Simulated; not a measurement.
# Hf4ScN: from a guess to a relaxed structure, part 3 of 4

The task: take a trial cell of Hf4ScN to zero force and stress.

DFT PBE, scalar-relativistic, plane waves, PAW. The steps go on from the part before.

### Step 4. Spin check on a coarse mesh

Contents of input.yaml:

```yaml
crystal:
  lattice:
    - [0.0, 4.461731199, 4.461731199]
    - [4.461731199, 0.0, 4.461731199]
    - [4.461731199, 4.461731199, 0.0]
  atoms:
    - { symbol: Hf, position: [0.3668677305, 0.8993968086, 0.3668677305] }
    - { symbol: Hf, position: [0.3668677305, 0.3668677305, 0.3668677305] }
    - { symbol: Hf, position: [0.8993968086, 0.3668677305, 0.3668677305] }
    - { symbol: Hf, position: [0.3668677305, 0.3668677305, 0.8993968086] }
    - { symbol: Sc, position: [0.0, 0.0, 0.0], spin: 1.0 }
    - { symbol: "N", position: [0.5, 0.5, 0.5] }
basis:
  ecutwfc: 420
kpoints:
  mp_grid: { grid: [4, 4, 4] }
hamiltonian:
  xc: pbe
scf:
  occupations: { method: gaussian, width: 0.1 }
  lower_state_search: "off"
output:
  forces: true
  stress: true
  eigenvalues: true
  populations: true
magnetization:
  spin_polarized: true
```

On the command line:

```
$ dft run input.yaml --threads 1 --pin off --max-ram 2560MiB --backend cpu --events-out ev --progress --plain --runs-dir out
```

Output, cut to the lines that bear on the results:

```text
[...]
SCF converged after 22 iterations
Magnetization: 0.0003 μB (60.0001 up, 59.9999 down)
Absolute magnetization: 0.0003 μB (∫|ρ↑−ρ↓|, with the PAW one-centre terms)
Spin contamination: 0.0000 ħ² per cell (⟨S²⟩ above its minimum at these occupations)
[...]
        0.000000      -0.000000      -0.010076
  P = ⅓ Tr σ = -0.0101 GPa (-0.101 kbar)
--- Band table (eV; the first three rows and the last of 16) ---
[...]
--- Löwdin populations: 6 sites ---
  site symbol       q [e]    m [muB]
     0     Hf     25.8462     0.0001
     1     Hf     25.8462     0.0001
     2     Hf     25.8462     0.0001
     3     Hf     25.8462     0.0001
     4     Sc     10.3669     0.0000
     5      N      5.7078    -0.0000
  spilling = 0.004506 (of n_electrons = 120.000000)
```

Run time: 74 s. Hardware: 1 thread of Intel Xeon at 2.50GHz (Skylake/Cascade Lake), shared host; peak memory 0.58 GiB.

Per atom:

```csv
atom,Löwdin electrons
Hf1,25.85
Hf2,25.85
Hf3,25.85
Hf4,25.85
Sc5,10.37
N6,5.71
```

The Löwdin counts miss 0.54 of the 120 electrons, which the atomic orbitals do not span, so they are no charges.

The same cell is solved with trial moments on Sc. The largest site moment that stays is 0.00 μB and the cell's total 0.00 μB. The workflow keeps spin only above 0.25 μB on a site, so the next run goes without spin.

### Step 5. Relaxation on the finer mesh

The end of the coarse run is made exact in the group found at a tolerance of 0.06 Å and reduced to its primitive cell.

Contents of input.yaml:

```yaml
crystal:
  lattice:
    - [0.0, 4.461731199, 4.461731199]
    - [4.461731199, 0.0, 4.461731199]
    - [4.461731199, 4.461731199, 0.0]
  atoms:
    - { symbol: Hf, position: [0.3668677305, 0.8993968086, 0.3668677305] }
    - { symbol: Hf, position: [0.3668677305, 0.3668677305, 0.3668677305] }
    - { symbol: Hf, position: [0.8993968086, 0.3668677305, 0.3668677305] }
    - { symbol: Hf, position: [0.3668677305, 0.3668677305, 0.8993968086] }
    - { symbol: Sc, position: [0.0, 0.0, 0.0] }
    - { symbol: "N", position: [0.5, 0.5, 0.5] }
basis:
  ecutwfc: 420
kpoints:
  mp_grid: { grid: [8, 8, 8] }
hamiltonian:
  xc: pbe
scf:
  occupations: { method: gaussian, width: 0.1 }
output:
  forces: true
  stress: true
  eigenvalues: true
  write_density: true
  write_potential: true
  elf: true
  volumetric_format: npy
relax:
  adjacent_minimum: "off"
  f_tol: 0.01
  max_steps: 80
  cell: { stress_tol: 0.05 }
```

On the command line:

```
$ dft run input.yaml --threads 1 --pin off --max-ram 2560MiB --backend cpu --events-out ev --progress --plain --runs-dir out
```

Output:

```text
Warning: RAYON_NUM_THREADS=1 ignored (pool sized by the plan → 1); use --threads N
Engine: dft, x86_64-unknown-linux-gnu
Pseudopotentials: kind: paw
Pseudopotential: Hf, paw, valence charge 26, recommended cutoff 420 eV (normal), Hf.paw
Pseudopotential: Sc, paw, valence charge 11, recommended cutoff 420 eV (normal), Sc.paw
Pseudopotential: N, paw, valence charge 5, recommended cutoff 420 eV (normal), N.paw
Functional definition: PBE
  parameter kappa = 0.804
  parameter beta = 0.06672455060314922
  exchange = pbe_x(kappa = kappa, mu = beta*pi^2/3)
  correlation = pbe_c(beta = beta)
Crystal: 6 atoms, lattice volume = 177.640 Å³
Basis set: ecut = 420 eV, 3479 PW (Γ), exchange–correlation on 90×90×90 points (8 copies of the dense FFT grid, shifted against one another)
Bands: 72, of which v1, the nominal top of the filled ones, is band 60 counted from 1 (59 counted from 0)
Symmetry: 24 space group operations
Space group: F-43m (ITA 216), of the structure as read, at distance tolerance 5.6e-5 Å
k-points: 29 of 512 (time reversal used)
Non-local potential: Hf, projectors of the file, l = 0: 3, l = 1: 2, l = 2: 2, l = 3: 3
Non-local potential: Sc, projectors of the file, l = 0: 3, l = 1: 2, l = 2: 3, l = 3: 1
Non-local potential: N, projectors of the file, l = 0: 2, l = 1: 2, l = 2: 1
PAW form: soft (Blöchl's): semilocal exchange-correlation on the pseudo side does not see the compensation charge
PAW one-centre angular grid: Hf, 590 points (default); XC on 64 Gauss nodes
PAW one-centre angular grid: Sc, 590 points (default); XC on 64 Gauss nodes
PAW one-centre angular grid: N, 110 points (default); XC on 64 Gauss nodes
Initial density: superposition of atomic densities (neutral atoms: chi_scale 0, normalization atom), corrected by the library's trained network
Initial wavefunctions: pseudopotential atomic-orbital guess
Functional: x = pbe(κ = 0.804, μ = 0.2195149727645171), c = pbe(β = 0.06672455060314922)
SCF iter   1: F=—  HF=-65402.407233 eV  |F-HF|=—  |Δ(HF+E_count)|=         —  Δρ=5.18e-3  dr2=3.16e-2  ethr=1.77e-3  ⟨swp⟩=4.3  Hψ=6446  notcnv=0
preconditioner: auto → LDOS  [metal: Δε(μ)=0.019 eV  Ē_g=16.679 eV  σ=0.100 eV  W_gap=0.10  n_scr=58 (ndim 8)  ℏωp=29.2 eV  f_vac=0.126  D(μ)=7.90/eV (n_scr^D=64)  β→1.0]
SCF iter   2: F=—  HF=-65402.424026 eV  |F-HF|=—  |Δ(HF+E_count)|=   1.68e-2  Δρ=1.65e-3  dr2=9.44e-3  ethr=2.64e-5  ⟨swp⟩=2.0  Hψ=4104  notcnv=0  defer=3
SCF iter   3: F=—  HF=-65402.424816 eV  |F-HF|=—  |Δ(HF+E_count)|=   7.90e-4  Δρ=1.30e-3  dr2=5.14e-3  ethr=7.87e-6  ⟨swp⟩=2.0  Hψ=3740  notcnv=0  defer=3
SCF iter   4: F=—  HF=-65402.423191 eV  |F-HF|=—  |Δ(HF+E_count)|=   1.63e-3  Δρ=2.53e-4  dr2=1.15e-4  ethr=4.28e-6  ⟨swp⟩=2.0  Hψ=3581  notcnv=0  defer=3
SCF iter   5: F=—  HF=-65402.423183 eV  |F-HF|=—  |Δ(HF+E_count)|=   8.26e-6  Δρ=1.08e-4  dr2=1.89e-5  ethr=9.56e-8  ⟨swp⟩=2.0  Hψ=3726  notcnv=0  defer=3
SCF iter   6: F=—  HF=-65402.423298 eV  |F-HF|=—  |Δ(HF+E_count)|=   1.15e-4  Δρ=2.74e-5  dr2=1.50e-6  ethr=1.57e-8  ⟨swp⟩=2.0  Hψ=3592  notcnv=0  defer=3
SCF iter   7: F=-65402.423299 eV  HF=-65402.423299 eV  |F-HF|=7.21e-8  |Δ(HF+E_count)|=   5.05e-7  Δρ=7.84e-6  dr2=9.33e-8  ethr=8.33e-11  ⟨swp⟩=12.8  Hψ=15987  notcnv=0
SCF 1 converged in 7 iterations: F = -65402.423299 eV  dr2 = 9.33e-8
relax step   1: F+E_penalty+E_count = -65402.42329886 eV  Δ(F+E_penalty+E_count) = +0.000e0 eV  max|allowed force component| = 1.385e-2 eV/Å  Δτ_max = 0.0000 Å  P = -0.056 GPa  Ω = 177.640 Å³  (7 SCF iters, dr2 threshold 1.00e-7 eV, accepted)
Crystal: 6 atoms, lattice volume = 177.076 Å³
Initial density: handed on by an earlier stage of this run
Initial wavefunctions: those handed on with the density
iter 1 solved again at ethr=1.39e-6 eV; its pass at ethr=3.10e-3 eV (dr2=1.67e-3 eV) is discarded
SCF iter   1: F=—  HF=-65402.423297 eV  |F-HF|=—  |Δ(HF+E_count)|=         —  Δρ=5.15e-4  dr2=1.62e-3  ethr=1.39e-6  ⟨swp⟩=2.1  Hψ=7951  notcnv=0
preconditioner: auto → LDOS  [metal: Δε(μ)=0.020 eV  Ē_g=16.677 eV  σ=0.100 eV  W_gap=0.11  n_scr=58 (ndim 8)  ℏωp=29.3 eV  f_vac=0.128  D(μ)=7.85/eV (n_scr^D=64)  β→1.0]
SCF iter   2: F=—  HF=-65402.423090 eV  |F-HF|=—  |Δ(HF+E_count)|=   2.08e-4  Δρ=4.23e-4  dr2=6.09e-4  ethr=1.35e-6  ⟨swp⟩=2.0  Hψ=3529  notcnv=0
SCF iter   3: F=—  HF=-65402.422988 eV  |F-HF|=—  |Δ(HF+E_count)|=   1.01e-4  Δρ=1.46e-4  dr2=5.98e-5  ethr=5.08e-7  ⟨swp⟩=2.0  Hψ=3696  notcnv=0
SCF iter   4: F=—  HF=-65402.422973 eV  |F-HF|=—  |Δ(HF+E_count)|=   1.58e-5  Δρ=2.94e-5  dr2=2.86e-6  ethr=4.98e-8  ⟨swp⟩=2.0  Hψ=3245  notcnv=0
SCF iter   5: F=—  HF=-65402.423103 eV  |F-HF|=—  |Δ(HF+E_count)|=   1.30e-4  Δρ=1.56e-5  dr2=3.87e-7  ethr=2.38e-9  ⟨swp⟩=2.0  Hψ=3557  notcnv=0
SCF iter   6: F=-65402.423103 eV  HF=-65402.423103 eV  |F-HF|=1.11e-8  |Δ(HF+E_count)|=   7.96e-8  Δρ=3.37e-6  dr2=1.16e-8  ethr=9.99e-12  ⟨swp⟩=7.2  Hψ=15977  notcnv=0
SCF 2 converged in 6 iterations: F = -65402.423103 eV  dr2 = 1.16e-8
relax step   2: F+E_penalty+E_count = -65402.42310293 eV  Δ(F+E_penalty+E_count) = +1.959e-4 eV  max|allowed force component| = 4.495e-2 eV/Å  Δτ_max = 0.0029 Å  P = +0.153 GPa  Ω = 177.076 Å³  energy of the carried Pulay correction = +2.868e-4 eV  (6 SCF iters, dr2 threshold 1.20e-8 eV, rejected (line search))
Crystal: 6 atoms, lattice volume = 177.496 Å³
iter 1 solved again at ethr=8.04e-7 eV; its pass at ethr=3.10e-3 eV (dr2=9.65e-4 eV) is discarded
SCF iter   1: F=—  HF=-65402.423471 eV  |F-HF|=—  |Δ(HF+E_count)|=         —  Δρ=3.90e-4  dr2=9.27e-4  ethr=8.04e-7  ⟨swp⟩=2.0  Hψ=7752  notcnv=0
preconditioner: auto → LDOS  [metal: Δε(μ)=0.015 eV  Ē_g=16.676 eV  σ=0.100 eV  W_gap=0.09  n_scr=58 (ndim 8)  ℏωp=29.2 eV  f_vac=0.128  D(μ)=7.91/eV (n_scr^D=64)  β→1.0]
SCF iter   2: F=—  HF=-65402.423341 eV  |F-HF|=—  |Δ(HF+E_count)|=   1.29e-4  Δρ=3.23e-4  dr2=3.48e-4  ethr=7.73e-7  ⟨swp⟩=2.0  Hψ=3529  notcnv=0
SCF iter   3: F=—  HF=-65402.423295 eV  |F-HF|=—  |Δ(HF+E_count)|=   4.61e-5  Δρ=1.13e-4  dr2=3.49e-5  ethr=2.90e-7  ⟨swp⟩=2.0  Hψ=3696  notcnv=0
SCF iter   4: F=—  HF=-65402.423270 eV  |F-HF|=—  |Δ(HF+E_count)|=   2.57e-5  Δρ=2.21e-5  dr2=1.64e-6  ethr=2.91e-8  ⟨swp⟩=2.0  Hψ=3241  notcnv=0
SCF iter   5: F=—  HF=-65402.423432 eV  |F-HF|=—  |Δ(HF+E_count)|=   1.62e-4  Δρ=1.16e-5  dr2=2.16e-7  ethr=1.37e-9  ⟨swp⟩=2.0  Hψ=3568  notcnv=0
SCF iter   6: F=—  HF=-65402.423432 eV  |F-HF|=—  |Δ(HF+E_count)|=   4.38e-8  Δρ=2.51e-6  dr2=6.46e-9  ethr=1.80e-10  ⟨swp⟩=2.0  Hψ=3674  notcnv=0
SCF iter   7: F=—  HF=-65402.423432 eV  |F-HF|=—  |Δ(HF+E_count)|=   8.28e-9  Δρ=7.34e-7  dr2=9.87e-10  ethr=5.38e-12  ⟨swp⟩=2.0  Hψ=3242  notcnv=0
SCF iter   8: F=—  HF=-65402.423432 eV  |F-HF|=—  |Δ(HF+E_count)|=  1.46e-11  Δρ=3.09e-7  dr2=8.94e-11  ethr=1.00e-12  ⟨swp⟩=2.0  Hψ=3841  notcnv=0
SCF iter   9: F=-65402.423432 eV  HF=-65402.423432 eV  |F-HF|=2.91e-11  |Δ(HF+E_count)|=  4.37e-11  Δρ=7.63e-8  dr2=8.69e-12  ethr=1.00e-12  ⟨swp⟩=6.2  Hψ=10751  notcnv=0
SCF 3 converged in 9 iterations: F = -65402.423432 eV  dr2 = 8.69e-12
relax step   3: F+E_penalty+E_count = -65402.42343165 eV  Δ(F+E_penalty+E_count) = -1.328e-4 eV  max|allowed force component| = 2.374e-4 eV/Å  Δτ_max = 0.0007 Å  P = -0.002 GPa  Ω = 177.496 Å³  energy of the carried Pulay correction = +7.304e-5 eV  (9 SCF iters, accepted)
Initial wavefunctions: pseudopotential atomic-orbital guess (no wavefunctions were taken with the density)
iter 1 solved again at ethr=6.68e-8 eV; its pass at ethr=3.10e-3 eV (dr2=8.02e-5 eV) is discarded
SCF iter   1: F=—  HF=-65402.423228 eV  |F-HF|=—  |Δ(HF+E_count)|=         —  Δρ=1.67e-6  dr2=1.23e-9  ethr=6.68e-8  ⟨swp⟩=4.0  Hψ=12388  notcnv=0
eigensolver tolerance schedule: the retry pair's looser diagonalisation over-reported the residual by 65028.85 of it (diagonalisation noise at an unbounded share of the residual, at the tolerance the schedule requests for it); recorded, not acted on — ethr = c·dr2/N_el stays at c = 1.0e-1
preconditioner: auto → LDOS  [metal: Δε(μ)=0.017 eV  Ē_g=16.678 eV  σ=0.100 eV  W_gap=0.09  n_scr=58 (ndim 8)  ℏωp=29.2 eV  f_vac=0.128  D(μ)=7.91/eV (n_scr^D=64)  β→1.0]
SCF iter   2: F=—  HF=-65402.423381 eV  |F-HF|=—  |Δ(HF+E_count)|=   1.52e-4  Δρ=9.77e-7  dr2=1.37e-9  ethr=1.03e-12  ⟨swp⟩=4.2  Hψ=6525  notcnv=0
SCF iter   3: F=—  HF=-65402.423381 eV  |F-HF|=—  |Δ(HF+E_count)|=   1.17e-9  Δρ=4.75e-7  dr2=2.87e-10  ethr=1.03e-12  ⟨swp⟩=2.0  Hψ=3841  notcnv=0
SCF iter   4: F=-65402.423381 eV  HF=-65402.423381 eV  |F-HF|=0.00e0  |Δ(HF+E_count)|=  5.09e-11  Δρ=1.92e-7  dr2=2.59e-11  ethr=1.00e-12  ⟨swp⟩=6.8  Hψ=12264  notcnv=0
SCF 4 converged in 4 iterations: F = -65402.423381 eV  dr2 = 2.59e-11
relax step   4: F+E_penalty+E_count = -65402.42338074 eV  Δ(F+E_penalty+E_count) = +5.091e-5 eV  max|allowed force component| = 2.461e-4 eV/Å  Δτ_max = 0.0000 Å  P = -0.003 GPa  Ω = 177.496 Å³  stress off target by 2.92e-3 GPa  SCF on the basis re-selected at this cell (its energy is not comparable with the rows above)  (4 SCF iters)
basis re-selected at this cell: Δ(F+E_penalty+E_count) = +5.091e-5 eV, ΔP = -0.000 GPa vs the last step (what re-selecting the basis moved, of the pressure what is left beyond the Pulay correction that the steps carried, after the strain that the cell walked since its last selection, with what the two solves' SCF thresholds leave and, on support functions, any second-order correction that the steps lacked; it is no measure of the basis error at this ecutwfc). This SCF's stress stands 2.92e-3 GPa from its target on what of the cell is left free (relax.cell.stress_tol is 5.00e-2 GPa) and its largest allowed force component is 2.46e-4 eV/Å (relax.f_tol is 1.00e-2 eV/Å): within both
SCF converged after 4 iterations
Free energy (F): -65402.423381 eV
Harris-Foulkes:  -65402.423381 eV  (|F-HF|=0.00e0)
Internal energy: -65402.383817 eV  (E = F + TS)
E sigma→0 (E₀):  -65402.403599 eV
Entropy (-TS):   -0.039564 eV (-6.594 meV/atom)
Fermi energy:    10.395261 eV
--- Per-component energies (eV) ---
  E_band       = -997.988237
  E_kinetic    = 2079.415728
  E_local      = -31178.522952  (includes V_loc(G=0)·N_el)
  E_nonlocal   = -4848.584534
  E_hartree    = 14329.779314
  E_xc         = -1358.578504
  E_vxc        = -1261.600415  (∫ρ·V_xc dr)
  E_paw        = -28794.117950  (= ΣΔE_a)
  E_vpaw       = 5551.745605  (= ΣTr[D̂ρ^β])
  E_aug_tail   = 0.000101  (compensation charges beyond the density's cutoff)
  E_ewald      = -15631.775019
  E_smearing   = -0.039564  (= −TS)
  E_closure    = 0.000000  (closes the sum)
  Σ components = -65402.423381   (vs F -65402.423381, Δ=0.00e0)
--- Forces (eV/Å), atoms counted from 1 ---
  atom   1  Hf    -0.00024609     0.00024609    -0.00024609
  atom   2  Hf     0.00024609     0.00024609     0.00024609
  atom   3  Hf     0.00024609    -0.00024609    -0.00024609
  atom   4  Hf    -0.00024609    -0.00024609     0.00024609
  atom   5  Sc    -0.00000000     0.00000000    -0.00000000
  atom   6  N      0.00000000     0.00000000    -0.00000000
  max |Σ_I F_I| component: 9.19e-17 eV/Å
--- Stress (GPa, compression-positive) ---
       -0.002921       0.000000       0.000000
        0.000000      -0.002921      -0.000000
        0.000000      -0.000000      -0.002921
  P = ⅓ Tr σ = -0.0029 GPa (-0.029 kbar)
--- Band table (eV; the first three rows and the last of 29) ---
  k-point 0: bands = ["-51.5956", "-51.5353", "-51.5353", "-51.5353", "-39.7252", "-20.8756", "-20.4652", "-20.4652", "-20.4652", "-20.3711", "-20.3711", "-20.0931", "-20.0931", "-20.0931", "-19.8994", "-19.8994", "-19.8994", "-18.2791", "-18.2791", "-18.2791", "-4.6003", "-1.5831", "-1.5754", "-1.5754", "-1.5754", "-1.5696", "-1.5696", "-1.5696", "-1.5597", "-1.5232", "-1.5232", "-1.5232", "-1.5179", "-1.5179", "-1.4940", "-1.4940", "-1.4940", "-1.4800", "-1.4800", "-1.4800", "-1.4551", "-1.4551", "-1.4315", "-1.4315", "-1.4315", "-1.4152", "-1.4152", "-1.4152", "-1.3716", "5.2938", "5.2938", "5.2938", "6.1584", "9.6410", "9.6410", "9.6410", "9.9183", "10.1475", "10.1475", "10.1475", "10.2269", "10.2269", "11.5888", "11.5888", "12.3382", "12.3382", "12.3382", "13.4514", "13.4514", "13.4514", "13.9538", "13.9538"]
  k-point 1: bands = ["-51.5946", "-51.5364", "-51.5353", "-51.5353", "-39.7252", "-20.8549", "-20.4615", "-20.4586", "-20.4586", "-20.3680", "-20.3680", "-20.1002", "-20.1002", "-20.0931", "-19.9283", "-19.9027", "-19.9027", "-18.2792", "-18.2791", "-18.2791", "-4.5795", "-1.5828", "-1.5754", "-1.5754", "-1.5750", "-1.5698", "-1.5695", "-1.5695", "-1.5600", "-1.5232", "-1.5223", "-1.5223", "-1.5174", "-1.5174", "-1.4948", "-1.4925", "-1.4925", "-1.4810", "-1.4810", "-1.4801", "-1.4555", "-1.4555", "-1.4397", "-1.4322", "-1.4322", "-1.4171", "-1.4171", "-1.4152", "-1.3594", "5.2231", "5.3263", "5.3263", "6.3075", "9.5229", "9.6956", "9.6956", "9.8763", "10.0852", "10.1057", "10.1057", "10.2756", "10.2756", "11.5089", "11.5089", "12.3265", "12.4128", "12.4128", "13.2306", "13.2801", "13.2801", "13.8084", "13.8084"]
  k-point 2: bands = ["-51.5920", "-51.5390", "-51.5353", "-51.5353", "-39.7252", "-20.8008", "-20.4480", "-20.4434", "-20.4434", "-20.3570", "-20.3570", "-20.1206", "-20.1206", "-20.0930", "-20.0066", "-19.9101", "-19.9101", "-18.2795", "-18.2790", "-18.2790", "-4.5292", "-1.5820", "-1.5754", "-1.5754", "-1.5741", "-1.5701", "-1.5692", "-1.5692", "-1.5608", "-1.5234", "-1.5204", "-1.5204", "-1.5159", "-1.5159", "-1.4969", "-1.4888", "-1.4888", "-1.4832", "-1.4832", "-1.4803", "-1.4568", "-1.4568", "-1.4529", "-1.4349", "-1.4349", "-1.4212", "-1.4212", "-1.4152", "-1.3358", "5.0896", "5.4073", "5.4073", "6.6790", "9.1560", "9.7803", "9.7803", "9.7814", "9.9567", "10.0758", "10.0758", "10.4148", "10.4148", "11.3487", "11.3487", "12.2644", "12.4954", "12.4954", "12.9498", "13.0176", "13.0176", "13.4044", "13.4044"]
  k-point 28: bands = ["-51.5844", "-51.5466", "-51.5353", "-51.5353", "-39.7252", "-20.5796", "-20.4923", "-20.4042", "-20.3677", "-20.3554", "-20.3212", "-20.1835", "-20.1685", "-20.1308", "-20.1305", "-19.9562", "-19.9547", "-18.2796", "-18.2791", "-18.2791", "-4.4086", "-1.5797", "-1.5752", "-1.5752", "-1.5721", "-1.5716", "-1.5685", "-1.5684", "-1.5631", "-1.5210", "-1.5210", "-1.5143", "-1.5110", "-1.5097", "-1.4936", "-1.4920", "-1.4859", "-1.4858", "-1.4850", "-1.4813", "-1.4648", "-1.4576", "-1.4573", "-1.4541", "-1.4340", "-1.4304", "-1.4273", "-1.4254", "-1.2876", "4.7811", "5.6225", "5.7105", "8.4027", "8.4594", "8.6048", "9.3697", "9.8284", "9.9435", "10.0477", "10.2205", "10.8540", "10.9731", "11.2082", "11.2193", "11.6444", "11.8266", "11.8718", "11.9828", "12.7421", "13.0551", "13.2263", "13.6743"]
--- Relaxed structure (3 steps of the walk, 2 accepted, 1 SCFs on fresh bases) ---
  F+E_penalty+E_count = -65402.42338074 eV   max|allowed force component| = 2.461e-4 eV/Å   (the final SCF, on the basis selected at the relaxed cell)
  cell:  # Å, volume = 177.4959 Å³
    - [-3.383645490594728e-34, 4.460526192666761, 4.460526192666761]
    - [4.460526192666761, -7.985403357803558e-34, 4.460526192666761]
    - [4.460526192666761, 4.460526192666761, -1.3757504488818095e-33]
  atoms:
    - { symbol: Hf, position: [0.36682173514841426, 0.8995347945547574, 0.3668217351484142] }
    - { symbol: Hf, position: [0.36682173514841426, 0.36682173514841426, 0.36682173514841426] }
    - { symbol: Hf, position: [0.8995347945547574, 0.36682173514841426, 0.3668217351484142] }
    - { symbol: Hf, position: [0.36682173514841426, 0.36682173514841426, 0.8995347945547574] }
    - { symbol: Sc, position: [-1.850574208202509e-17, -1.8503717079240055e-17, -1.8499667073669988e-17] }
    - { symbol: N, position: [0.49999999999999994, 0.49999999999999994, 0.49999999999999994] }
```

Run time: 4.2 min. Hardware: 1 thread of Intel Xeon at 2.50GHz (Skylake/Cascade Lake), shared host; peak memory 0.66 GiB.

Step by step:

| step | energy from step 1 (eV/cell) | largest force component (eV/Å) | pressure (GPa) | volume (Å³) |
| --- | --- | --- | --- | --- |
| 1 | 0.0000 | 0.0139 | -0.06 | 177.64 |
| 2 | 0.0002 | 0.0450 | 0.15 | 177.08 |
| 3 | -0.0001 | 0.0002 | 0.00 | 177.50 |
| 4 | -0.0001 | 0.0002 | 0.00 | 177.50 |

Step 1 is the start. Step 4 repeats the geometry before it on a plane-wave basis chosen anew for that cell, so its energy need not be comparable with the rows above. Step 2 was tried and not accepted.

Lengths and angles in the start's conventional setting:

|  | before | after | change |
| --- | --- | --- | --- |
| a (Å) | 8.923 | 8.921 | 0.0 % |
| b (Å) | 8.923 | 8.921 | 0.0 % |
| c (Å) | 8.923 | 8.921 | 0.0 % |
| volume (Å³/atom) | 29.61 | 29.58 | -0.1 % |
| shortest distance (Å) | 2.058 | 2.058 | 0.0 % |
| space group (0.01 Å) | F-43m | F-43m | same |

The run keeps the 24 symmetry operations of the start, so it could not have lowered the symmetry.

Axes a, b and c in the maps are those of this run's conventional cell (a, b, c = 8.921, 8.921, 8.921 Å).

Density in a lattice plane of the grid's cell (edges 8.92 and 8.92 Å, at 0.000 of the third edge), which holds Sc and N.

Ten even steps from ' ' (0.08 e/Å³) to '@' (7.37 e/Å³):
```
##==                  ::--::                  ==
                                                
                                                
                                                
                                                
                                                
                                                
                                                
--::                  ==##==                  ::
====..              ::%%@@%%::              ..==
--::                  ==##==                  ::
                                                
                                                
                                                
                                                
                                                
                                                
                                                
##==                  ::--::                  ==
@@%%::              ..======..              ::%%
```
Columns run along the first of these edges and rows up along the second, over one cell in 24 and 20 even steps from the bottom left corner. Atoms in the plane (fractional): Sc at (0.00, 0.00), Sc at (0.50, 0.50), N at (0.00, 0.50), N at (0.50, 0.00).

ELF in the same plane.

Ten even steps from '0' (0.00) to '9' (0.80):
```
795025421389898312452059
531255311137873111355213
012576311112321111367521
455666421112321112466655
543334543334543334543334
321112466655455666421112
321111367521012576311112
873111355213531255311137
898312452059795025421389
079633552186068125533697
898312452059795025421389
873111355213531255311137
321111367521012576311112
321112466655455666421112
543334543334543334543334
455666421112321112466655
012576311112321111367521
531255311137873111355213
795025421389898312452059
068125533697079633552186
```
Columns run along the first of these edges and rows up along the second, over one cell in 24 and 20 even steps from the bottom left corner. Atoms in the plane (fractional): Sc at (0.00, 0.00), Sc at (0.50, 0.50), N at (0.00, 0.50), N at (0.50, 0.00).

Both are smooth fields of the valence electrons: close to the nuclei they are not physical.

Outside the cores ELF peaks at 0.82 in the shell around N, 0.7 Å from N; 0.80 between the atoms, 2.0 Å from Sc.

(Continued in part 4 of 4.)
